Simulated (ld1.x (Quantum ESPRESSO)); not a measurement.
# Pseudopotential generation for praseodymium: PAW, PBE, part 2 of 2

Task: generate the file, and judge it by its errors in other configurations, its logarithmic derivatives, its ghosts and its cutoff.

ld1.x (Quantum ESPRESSO) 7.5; PBE, scalar-relativistic. Earlier steps stand in the parts before.

### Step 3. Configuration tests

Contents of Pr.test.in:

```
 &input
   title='Pr', zed=59., rel=1, dft='PBE', iswitch=2,
   config='[Xe] 4f3 5d0 6s2 6p0'
 /
 &test
   file_pseudo='Pr.UPF', nconf=8,
   configts(1)='4f3 5s2 5p6 5d0 6s2 6p0',
   configts(2)='4f3 5s2 5p6 5d0 6s1 6p0',
   configts(3)='4f3 5s2 5p6 5d0 6s0 6p0',
   configts(4)='4f2 5s2 5p6 5d0 6s0 6p0',
   configts(5)='4f2 5s2 5p6 5d1 6s1 6p0',
   configts(6)='4f4 5s2 5p6 5d0 6s0 6p0',
   configts(7)='4f3 5s2 5p6 5d0 6s0 6p1',
   configts(8)='4f3 5s2 5p6 5d0.5 6s1.5 6p0'
 /
```

On the command line:

```bash
$ ld1.x < Pr.test.in > Pr.test.out
```

Pr.test.out, the pseudopotential blocks, each with the warnings that came before it:

```text
     ---------------------- Testing the pseudopotential ----------------------

     Pr
     scalar relativistic calculation

     atomic number is 59.00   valence charge is 13.00
     dft =SLA  PW   PBX  PBC   lsd =0 sic =0 latt =0  beta=0.20 tr2=1.0E-14
     mesh =1255 r(mesh) =  99.23220 xmin = -7.00 dx = 0.01250

     n l     nl             e AE (Ry)        e PS (Ry)    De AE-PS (Ry)
     4 3     4F   1( 3.00)       -0.09188       -0.09204        0.00016
     1 0     5S   1( 2.00)       -2.86836       -2.86849        0.00013
     2 1     5P   1( 6.00)       -1.57816       -1.57828        0.00012
     3 2     5D   1( 0.00)       -0.14869       -0.14876        0.00007
     2 0     6S   1( 2.00)       -0.25442       -0.25447        0.00005
     3 1     6P   1( 0.00)       -0.09148       -0.09155        0.00008

     eps = 8.6E-15  iter =  9

     Etot =  -18474.668431 Ry,   -9237.334216 Ha, -251360.669226 eV
     Etotps =  -507.901510 Ry,    -253.950755 Ha,   -6910.352079 eV

     Ekin =     180.956872 Ry,      90.478436 Ha,    2462.043666 eV
     Encl =    -339.243597 Ry,    -169.621799 Ha,   -4615.644279 eV
     Ehrt =      81.896075 Ry,      40.948037 Ha,    1114.252864 eV
     Ecxc =    -431.510859 Ry,    -215.755430 Ha,   -5871.004330 eV
     (Ecc =     -68.669792 Ry,     -34.334896 Ha,    -934.300119 eV)

     ---------------------- End of pseudopotential test ----------------------

     ---------------------- Testing the pseudopotential ----------------------

     Pr
     scalar relativistic calculation

     atomic number is 59.00   valence charge is 13.00
     dft =SLA  PW   PBX  PBC   lsd =0 sic =0 latt =0  beta=0.20 tr2=1.0E-14
     mesh =1255 r(mesh) =  99.23220 xmin = -7.00 dx = 0.01250

     n l     nl             e AE (Ry)        e PS (Ry)    De AE-PS (Ry)
     4 3     4F   1( 3.00)       -0.51664       -0.51943        0.00279
     1 0     5S   1( 2.00)       -3.29890       -3.30153        0.00262
     2 1     5P   1( 6.00)       -2.00786       -2.01006        0.00220
     3 2     5D   1( 0.00)       -0.53977       -0.54062        0.00085
     2 0     6S   1( 1.00)       -0.59394       -0.59422        0.00028
     3 1     6P   1( 0.00)       -0.38207       -0.38613        0.00406

     eps = 1.0E-14  iter = 19

     Etot =  -18474.247966 Ry,   -9237.123983 Ha, -251354.948500 eV
     Etotps =  -507.480795 Ry,    -253.740397 Ha,   -6904.627957 eV
     dEtot_ae =       0.420466 Ry
     dEtot_ps =       0.420715 Ry,   Delta E=      -0.000250 Ry

     Ekin =     180.548849 Ry,      90.274424 Ha,    2456.492232 eV
     Encl =    -333.341442 Ry,    -166.670721 Ha,   -4535.341371 eV
     Ehrt =      76.563539 Ry,      38.281769 Ha,    1041.700010 eV
     Ecxc =    -431.251740 Ry,    -215.625870 Ha,   -5867.478828 eV
     (Ecc =     -68.669792 Ry,     -34.334896 Ha,    -934.300119 eV)

     ---------------------- End of pseudopotential test ----------------------

     Warning: n=2, l=1 expected 0 nodes, found 1
     ---------------------- Testing the pseudopotential ----------------------

     Pr
     scalar relativistic calculation

     atomic number is 59.00   valence charge is 13.00
     dft =SLA  PW   PBX  PBC   lsd =0 sic =0 latt =0  beta=0.20 tr2=1.0E-14
     mesh =1255 r(mesh) =  99.23220 xmin = -7.00 dx = 0.01250

     n l     nl             e AE (Ry)        e PS (Ry)    De AE-PS (Ry)
     4 3     4F   1( 3.00)       -1.01718       -1.04038        0.02320  !
     1 0     5S   1( 2.00)       -3.80489       -3.82350        0.01860  !
     2 1     5P   1( 6.00)       -2.50940       -2.52471        0.01531  !
     3 2     5D   1( 0.00)       -0.99255       -0.99968        0.00713  !
     2 0     6S   1( 0.00)       -0.96939       -0.97266        0.00327
     3 1     6P   1( 0.00)       -0.69991       -0.74023        0.04032  !

     eps = 5.7E-15  iter = 26

     Etot =  -18473.466989 Ry,   -9236.733495 Ha, -251344.322773 eV
     Etotps =  -506.698124 Ry,    -253.349062 Ha,   -6893.979186 eV
     dEtot_ae =       1.201442 Ry
     dEtot_ps =       1.203385 Ry,   Delta E=      -0.001943 Ry

     Ekin =     179.015624 Ry,      89.507812 Ha,    2435.631651 eV
     Encl =    -325.368636 Ry,    -162.684318 Ha,   -4426.865811 eV
     Ehrt =      70.591331 Ry,      35.295665 Ha,     960.443985 eV
     Ecxc =    -430.936444 Ry,    -215.468222 Ha,   -5863.189011 eV
     (Ecc =     -68.669792 Ry,     -34.334896 Ha,    -934.300119 eV)

     ---------------------- End of pseudopotential test ----------------------

     BEWARE! Errors in PS-KS equations
     Warning: n=1, l=0 expected 0 nodes, found 1
     Warning: n=2, l=0 expected 1 nodes, found 4
     Warning: n=3, l=1 expected 1 nodes, found 4
     ---------------------- Testing the pseudopotential ----------------------

     Pr
     scalar relativistic calculation

     atomic number is 59.00   valence charge is 13.00
     dft =SLA  PW   PBX  PBC   lsd =0 sic =0 latt =0  beta=0.20 tr2=1.0E-14
     mesh =1255 r(mesh) =  99.23220 xmin = -7.00 dx = 0.01250

     n l     nl             e AE (Ry)        e PS (Ry)    De AE-PS (Ry)
     4 3     4F   1( 2.00)       -2.18949       -2.52061        0.33112  !
     1 0     5S   1( 2.00)       -4.82032       -4.82032        0.00000
     2 1     5P   1( 6.00)       -3.45554       -3.45554        0.00000
     3 2     5D   1( 0.00)       -1.75753       -1.75753        0.00000
     2 0     6S   1( 0.00)       -1.54450       -1.54450        0.00000
     3 1     6P   1( 0.00)       -1.19746       -1.19746        0.00000

     eps = 8.3E-25  iter =  4

     Etot =  -18471.881003 Ry,   -9235.940502 Ha, -251322.744337 eV
     Etotps =  -447.796168 Ry,    -223.898084 Ha,   -6092.577250 eV
     dEtot_ae =       2.787428 Ry
     dEtot_ps =      60.105341 Ry,   Delta E=     -57.317913 Ry

     Ekin =     -35.415069 Ry,     -17.707535 Ha,    -481.846566 eV
     Encl =       0.000000 Ry,       0.000000 Ha,       0.000000 eV
     Ehrt =       0.000000 Ry,       0.000000 Ha,       0.000000 eV
     Ecxc =    -412.381099 Ry,    -206.190550 Ha,   -5610.730684 eV
     (Ecc =     -68.669792 Ry,     -34.334896 Ha,    -934.300119 eV)

     ---------------------- End of pseudopotential test ----------------------

     BEWARE! Errors in PS-KS equations
     ---------------------- Testing the pseudopotential ----------------------

     Pr
     scalar relativistic calculation

     atomic number is 59.00   valence charge is 13.00
     dft =SLA  PW   PBX  PBC   lsd =0 sic =0 latt =0  beta=0.20 tr2=1.0E-14
     mesh =1255 r(mesh) =  99.23220 xmin = -7.00 dx = 0.01250

     n l     nl             e AE (Ry)        e PS (Ry)    De AE-PS (Ry)
     4 3     4F   1( 2.00)       -0.89661       -1.14687        0.25026  !
     1 0     5S   1( 2.00)       -3.53923       -4.28658        0.74735  !
     2 1     5P   1( 6.00)       -2.20092       -2.96119        0.76027  !
     3 2     5D   1( 1.00)       -0.63059       -0.15671       -0.47388  !
     2 0     6S   1( 1.00)       -0.63409       -0.30582       -0.32827  !
     3 1     6P   1( 0.00)       -0.40494       -0.40494        0.00000

     eps = 2.7E-16  iter = 22

     Etot =  -18474.131358 Ry,   -9237.065679 Ha, -251353.361970 eV
     Etotps =  -441.477689 Ry,    -220.738845 Ha,   -6006.609958 eV
     dEtot_ae =       0.537073 Ry
     dEtot_ps =      66.423821 Ry,   Delta E=     -65.886747 Ry

     Ekin =     -29.096590 Ry,     -14.548295 Ha,    -395.879275 eV
     Encl =       0.000000 Ry,       0.000000 Ha,       0.000000 eV
     Ehrt =       0.000000 Ry,       0.000000 Ha,       0.000000 eV
     Ecxc =    -412.381099 Ry,    -206.190550 Ha,   -5610.730684 eV
     (Ecc =     -68.669792 Ry,     -34.334896 Ha,    -934.300119 eV)

     ---------------------- End of pseudopotential test ----------------------
```

5 tests gave no usable energy difference (4f2 5s2 5p6 5d0 6s0 6p0; 4f2 5s2 5p6 5d1 6s1 6p0; 4f4 5s2 5p6 5d0 6s0 6p0; 4f3 5s2 5p6 5d0 6s0 6p1; others); the test run stopped with "negative rho".

Excitation and ionisation energies from 4f3 5s2 5p6 5d0 6s2 6p0, with the error of the potential. A star marks tests that logged a warning.

| valence configuration | charge | ΔE all-electron (eV) | error AE − PS (meV) |
| --- | --- | --- | --- |
| 4f3 5s2 5p6 5d0 6s1 6p0 | +1 | 5.721 | -3.4 |
| 4f3 5s2 5p6 5d0 6s0 6p0 * | +2 | 16.346 | -26 |

### Step 4. Does it scatter like the atom?

Taken from the files of the generation run. The phase is arctan(r·u′/u) with u = r·R, unwrapped, with energies in Ry. A pole is an energy at which the radial function vanishes at the test radius. The pseudo phase is shifted by a multiple of π to meet the all-electron one at the reference energy. Levels narrower than the energy grid can be missing from the poles. Left out: p, where the overlap operator is not positive , so their phases aren't trusted. The last column is the largest difference on the grid between −1 and +1 Ry.

| channel | radius (bohr) | reference (Ry) | poles AE | poles PS | window around the reference with phases within 0.05 rad (Ry) | largest difference near zero (rad) |
| --- | --- | --- | --- | --- | --- | --- |
| s | 4.07 | -0.25 | -2.87, 0.68, 4.52 | -2.87, 0.68, 4.70 | below 2.1 | 0.001 |
| d | 4.07 | -0.15 | 0.12, 2.73 | 0.12, 2.81 | below 0.8 | 0.129 |
| f | 4.07 | -0.09 | -0.07, 1.82, 4.80 | -0.07, 1.82, 4.85 | below 3.1 | 0.001 |

Phases (rad) along the scan:

| E (Ry) | d AE | d PS | f AE | f PS |
| --- | --- | --- | --- | --- |
| -5.00 | 1.460 | 1.460 | 1.464 | 1.464 |
| -4.48 | 1.453 | 1.454 | 1.459 | 1.459 |
| -3.96 | 1.446 | 1.446 | 1.452 | 1.452 |
| -3.44 | 1.436 | 1.437 | 1.444 | 1.444 |
| -2.92 | 1.424 | 1.425 | 1.434 | 1.434 |
| -2.40 | 1.408 | 1.409 | 1.422 | 1.422 |
| -1.88 | 1.385 | 1.386 | 1.406 | 1.406 |
| -1.36 | 1.348 | 1.349 | 1.382 | 1.382 |
| -0.84 | 1.268 | 1.271 | 1.345 | 1.345 |
| -0.32 | 0.736 | 0.742 | 1.262 | 1.262 |
| 0.20 | -1.637 | -1.629 | -1.958 | -1.958 |
| 0.72 | -1.932 | -1.892 | -2.791 | -2.791 |
| 1.24 | -3.350 | -2.910 | -4.444 | -4.444 |
| 1.76 | -4.469 | -4.408 | -4.696 | -4.696 |
| 2.28 | -4.641 | -4.622 | -4.831 | -4.830 |
| 2.80 | -4.721 | -4.711 | -5.111 | -5.105 |
| 3.32 | -4.786 | -4.779 | -7.260 | -7.234 |
| 3.84 | -4.877 | -4.872 | -7.705 | -7.699 |
| 4.36 | -5.159 | -5.154 | -7.805 | -7.801 |
| 4.88 | -7.211 | -7.211 | -7.861 | -7.856 |

### Step 5. Plane-wave convergence, by spherical Bessel functions

A separate test, outside the generator: the pseudo-atom's Hamiltonian at the reference potential is diagonalised in spherical Bessel functions j_l(qr) that vanish at 20 bohr, with q² up to the cutoff.

No cutoffs are read. The overlap operator is not positive in p (lowest eigenvalue -0.752), so the test is not defined there. The ghost test is not conclusive.

### Step 6. Results

What follows sums up all 2 parts.

| quantity | value |
| --- | --- |
| cutoffs | not determined |
| bound ghosts | not determined |
| largest test error (AE − PS) | -26 meV, for 4f3 5s2 5p6 5d0 6s0 6p0 (one of 3 tests with a warning) (5 tests unsolved) |
| largest phase difference near zero energy, channels read | 0.129 rad |
| lowest eigenvalue of the overlap (Bessel basis) | -0.752 (p) |
| density cutoff estimated by the generator | 281 Ry |

In words: The overlap operator is not positive definite in p, so a plane-wave run would break down once the basis is large enough. By total energies transferability is fair where solved: the largest error is 26 meV on 16.3 eV, for 4f3 5s2 5p6 5d0 6s0 6p0. The test run broke off, so later configurations gave nothing; the verdict rests on few tests. No cutoffs are read. Ghosts could not be judged. Near zero energy the largest phase difference among the channels read is 0.13 rad, in the d channel. These are tests on the free atom; a crystal test is still owed.

The run behind this took 2.5 s (wall time) on one thread of Arm Neoverse V2. The machine was shared with other jobs.
